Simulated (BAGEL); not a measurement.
# C2H6BFN (SMILES [CH2]N(C)BF): UHF/def2-SVP (density fitting with cc-pvqz-jkfit)

Aim: the vertical ionisation energy of C2H6BFN at UHF/def2-SVP (density fitting with cc-pvqz-jkfit), from 2 runs. 

The results are computed with BAGEL 1.2.2.

1 further run of the same task is left out (set aside as unsound or not needed).

### 1 The structure to begin with

C2H6BFN has 11 atoms, charge 0, and is taken as a doublet. As SMILES, `[CH2]N(C)BF`. The coordinates come from a PBE0-D4/def2-TZVP relaxation. This is one conformer, not always the lowest.

Bond lengths: C1–N2 1.375 Å, N2–C3 1.453 Å, N2–B4 1.409 Å, B4–F5 1.337 Å, C1–H6 1.078 Å, C1–H7 1.079 Å, C3–H8 1.088 Å, C3–H9 1.093 Å, C3–H10 1.093 Å, B4–H11 1.194 Å. Some angles: C1–N2–C3 116.2°, C1–N2–B4 122.1°, C3–N2–B4 121.7°, N2–B4–F5 119.5°, N2–C1–H6 118.7°, N2–C1–H7 119.1°, N2–C3–H8 109.9°, N2–C3–H9 110.3°, N2–C3–H10 110.3°, N2–B4–H11 121.0°.

### 2 The energy at UHF/def2-SVP (density fitting with cc-pvqz-jkfit)

The input, input.json:

```json
{ "bagel": [

{
  "title": "molecule",
  "basis": "svp",
  "df_basis": "cc-pvqz-jkfit",
  "angstrom": true,
  "geometry": [
    { "atom": "C", "xyz": [    0.701600,   -0.104700,    1.290600 ] },
    { "atom": "N", "xyz": [    0.130900,   -0.117000,    0.039400 ] },
    { "atom": "C", "xyz": [   -0.917500,    0.860900,   -0.196900 ] },
    { "atom": "B", "xyz": [    0.535300,   -1.024300,   -0.960300 ] },
    { "atom": "F", "xyz": [   -0.055300,   -0.989500,   -2.159600 ] },
    { "atom": "H", "xyz": [    1.484100,   -0.813100,    1.510600 ] },
    { "atom": "H", "xyz": [    0.353500,    0.610300,    2.019600 ] },
    { "atom": "H", "xyz": [   -1.295100,    0.759800,   -1.211800 ] },
    { "atom": "H", "xyz": [   -1.742000,    0.710000,    0.505000 ] },
    { "atom": "H", "xyz": [   -0.528600,    1.873800,   -0.062400 ] },
    { "atom": "H", "xyz": [    1.398600,   -1.823200,   -0.753800 ] }
  ]
},
{
  "title": "uhf",
  "nopen": 1
},
{
  "title": "print",
  "file": "orbitals.molden",
  "orbitals": true
}

]}
```

Launch:

```
BAGEL_NUM_THREADS=1 BAGEL input.json > input.out
```

What it wrote:

```text
* using 1 threads per process

  ===============================================================
  ===============================================================

  *** Geometry ***

  { "atom" : "C", "xyz" : [      1.325832,     -0.197854,      2.438881 ] },
  { "atom" : "N", "xyz" : [      0.247365,     -0.221098,      0.074455 ] },
  { "atom" : "C", "xyz" : [     -1.733824,      1.626865,     -0.372087 ] },
  { "atom" : "B", "xyz" : [      1.011570,     -1.935646,     -1.814704 ] },
  { "atom" : "F", "xyz" : [     -0.104502,     -1.869884,     -4.081053 ] },
  { "atom" : "H", "xyz" : [      2.804543,     -1.536536,      2.854620 ] },
  { "atom" : "H", "xyz" : [      0.668018,      1.153300,      3.816491 ] },
  { "atom" : "H", "xyz" : [     -2.447384,      1.435814,     -2.289970 ] },
  { "atom" : "H", "xyz" : [     -3.291903,      1.341706,      0.954312 ] },
  { "atom" : "H", "xyz" : [     -0.998909,      3.540969,     -0.117919 ] },
  { "atom" : "H", "xyz" : [      2.642971,     -3.445349,     -1.424476 ] },

  Number of auxiliary basis functions:      836

  Since a DF basis is specified, we compute 2- and 3-index integrals:
    o Being stored without compression. Storage requirement is 0.067 GB

  Number of basis functions:      100
  Number of electrons      :       39

    * METHOD: MOLECULE                             0.64

  *** Open-shell HF ***

  === Nuclear Repulsion ===
   166.4325230951

      * DIIS with orbital gradients will be used.

  === UHF iteration (svp) ===
      0       -257.46378676          0.02922318           0.25
      1       -257.61210690          0.01590483           0.23
      2       -257.64201826          0.00876285           0.23
      3       -257.65520382          0.00100194           0.23
      4       -257.65590783          0.00032939           0.24
      5       -257.65604852          0.00018221           0.25
      6       -257.65612501          0.00004813           0.24
      7       -257.65613146          0.00001903           0.24
      8       -257.65613285          0.00000881           0.25
      9       -257.65613355          0.00000505           0.24
     10       -257.65613391          0.00000312           0.25
     11       -257.65613409          0.00000171           0.24
     12       -257.65613413          0.00000065           0.23
     13       -257.65613414          0.00000018           0.24
     14       -257.65613414          0.00000010           0.24
     15       -257.65613414          0.00000006           0.24
     16       -257.65613414          0.00000003           0.24
     17       -257.65613414          0.00000002           0.24
     18       -257.65613414          0.00000001           0.23
    * SCF iteration converged.

    * S^2 (UHF) is 0.7626

    * Permanent dipole moment:
           (    0.117596,    -0.416377,    -0.608962) a.u.

    * METHOD: UHF                                  4.79

    * METHOD: PRINT                                0.01

  ===============================================================
```

It took 6 s on 1 thread of Intel Xeon 6975P-C (Granite Rapids), shared host; peak memory 0.21 GiB.

### 3 The singlet cation, same level

The input, job.json:

```json
{ "bagel" : [

{
  "title" : "molecule",
  "basis" : "svp",
  "df_basis" : "cc-pvqz-jkfit",
  "angstrom" : true,
  "geometry" : [
    { "atom" : "C", "xyz" : [    0.701600,   -0.104700,    1.290600 ] },
    { "atom" : "N", "xyz" : [    0.130900,   -0.117000,    0.039400 ] },
    { "atom" : "C", "xyz" : [   -0.917500,    0.860900,   -0.196900 ] },
    { "atom" : "B", "xyz" : [    0.535300,   -1.024300,   -0.960300 ] },
    { "atom" : "F", "xyz" : [   -0.055300,   -0.989500,   -2.159600 ] },
    { "atom" : "H", "xyz" : [    1.484100,   -0.813100,    1.510600 ] },
    { "atom" : "H", "xyz" : [    0.353500,    0.610300,    2.019600 ] },
    { "atom" : "H", "xyz" : [   -1.295100,    0.759800,   -1.211800 ] },
    { "atom" : "H", "xyz" : [   -1.742000,    0.710000,    0.505000 ] },
    { "atom" : "H", "xyz" : [   -0.528600,    1.873800,   -0.062400 ] },
    { "atom" : "H", "xyz" : [    1.398600,   -1.823200,   -0.753800 ] }
  ]
},
{
  "title" : "hf",
  "charge" : 1
},
{
  "title" : "print",
  "file" : "orbitals.molden",
  "orbitals" : true
}

]}
```

Launch:

```
BAGEL_NUM_THREADS=1 BAGEL job.json > job.out
```

What it wrote:

```text
* using 1 threads per process

  ===============================================================
  ===============================================================

  *** Geometry ***

  { "atom" : "C", "xyz" : [      1.325832,     -0.197854,      2.438881 ] },
  { "atom" : "N", "xyz" : [      0.247365,     -0.221098,      0.074455 ] },
  { "atom" : "C", "xyz" : [     -1.733824,      1.626865,     -0.372087 ] },
  { "atom" : "B", "xyz" : [      1.011570,     -1.935646,     -1.814704 ] },
  { "atom" : "F", "xyz" : [     -0.104502,     -1.869884,     -4.081053 ] },
  { "atom" : "H", "xyz" : [      2.804543,     -1.536536,      2.854620 ] },
  { "atom" : "H", "xyz" : [      0.668018,      1.153300,      3.816491 ] },
  { "atom" : "H", "xyz" : [     -2.447384,      1.435814,     -2.289970 ] },
  { "atom" : "H", "xyz" : [     -3.291903,      1.341706,      0.954312 ] },
  { "atom" : "H", "xyz" : [     -0.998909,      3.540969,     -0.117919 ] },
  { "atom" : "H", "xyz" : [      2.642971,     -3.445349,     -1.424476 ] },

  Number of auxiliary basis functions:      836

  Since a DF basis is specified, we compute 2- and 3-index integrals:
    o Being stored without compression. Storage requirement is 0.067 GB

  Number of basis functions:      100
  Number of electrons      :       39

    * METHOD: MOLECULE                             0.59

  *** RHF ***

  === Nuclear Repulsion ===
   166.4325230951

      * DIIS with orbital gradients will be used.

  === RHF iteration (svp) ===
      0       -257.22465643          0.01507477           0.12
      1       -257.36264488          0.00859451           0.14
      2       -257.40858317          0.00163802           0.11
      3       -257.41093950          0.00023371           0.11
      4       -257.41098409          0.00008752           0.11
      5       -257.41099109          0.00002714           0.12
      6       -257.41099219          0.00001705           0.11
      7       -257.41099252          0.00000530           0.11
      8       -257.41099259          0.00000173           0.11
      9       -257.41099260          0.00000071           0.11
     10       -257.41099260          0.00000027           0.11
     11       -257.41099260          0.00000009           0.12
     12       -257.41099260          0.00000003           0.11
     13       -257.41099260          0.00000001           0.11
     14       -257.41099260          0.00000000           0.11
    * SCF iteration converged.

    * Permanent dipole moment:
           (   -0.578804,    -0.586149,    -2.454560) a.u.

    * METHOD: HF                                   1.97

    * METHOD: PRINT                                0.01

  ===============================================================
```

Wall time 2.9 s (1 thread of Intel Xeon 6975P-C (Granite Rapids), shared host); peak memory 0.21 GiB.

### 4 Outcome

At UHF/def2-SVP (density fitting with cc-pvqz-jkfit):

```
                                          quantity          value
                     doublet C2H6BFN: total energy  -257.65613 Eh
                    doublet C2H6BFN: dipole moment         1.90 D
                             doublet C2H6BFN: ⟨S²⟩          0.763
                      singlet cation: total energy  -257.41099 Eh
                       singlet cation: HOMO energy      -18.85 eV
                       singlet cation: LUMO energy       -5.23 eV
                     singlet cation: HOMO–LUMO gap       13.63 eV
vertical ionisation energy (to the singlet cation)       6.671 eV
```

What this shows: The vertical ionisation energy comes to 6.67 eV (644 kJ/mol). Only the singlet of the ionised species was computed; a triplet could lie lower.
